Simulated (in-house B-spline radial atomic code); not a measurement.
# Sg¹⁰⁺: ionisation energy by several methods

The task here is to estimate one member of a computed series from the others.

The numbers are computed with in-house B-spline radial atomic code version 1 (scalar-relativistic (X2C), several functionals, spin-polarised; spherical all-electron atom at the radial basis limit), except any that are marked as measured or tabulated.

### What is computed

| Quantity | Value |
| --- | --- |
| element | seaborgium (Z = 106) |
| charge | +10 |
| electrons | 96 |
| configuration | [Rn] 5f10 |
| nucleus | Fermi, rms radius 5.967 fm |

The outer shells:

[Rn] 5f10
```
[Rn] core
5f [↑↓][↑↓][↑↓][↑ ][↑ ][↑ ][↑ ]
```

Where spins are not typed, each open shell is filled with up spins first.

The first run:

Input settings:

```ini
Z = 106
electrons = 96.0
configuration = [Rn] 5f10
hamiltonian = x2c
method = rpbe,pbe
spin_polarised = True
nucleus = fermi
rms_radius = 5.966643181944908
mass_number = 269
atomic_mass = 269.128495
speed_of_light = 137.035999084
```

Among the steps run: RPBE, a GGA; SCAN, a meta-GGA; BLYP, a GGA; PBE, a GGA; OLYP, a GGA; M06-L, a meta-GGA.

One of the session's tables, all rows but one given; the rest of the session is left out.

| method | ΔSCF (eV) |
| --- | --- |
| RPBE | 201.88 |
| BLYP | 201.55 |
| PBE | ? |
| OLYP | 202.87 |
| SCAN | 201.57 |
| M06-L | 201.74 |

Q: Estimate the row for PBE from the others.

The run gave: ΔSCF (eV): 201.92. In the column «ΔSCF (eV)» it lies between RPBE (201.88) and OLYP (202.87).

Members of this set that are not shown: 12 used exact exchange with fractional occupations of an open shell, which is unsound here.

To keep in mind: Meta-GGA runs start from a PBE run whose iterations are not counted.

Time and hardware: 6 timed runs behind this took 0.41 to 2.7 s of wall time each (median 0.43 s), on one thread (processor not recorded).
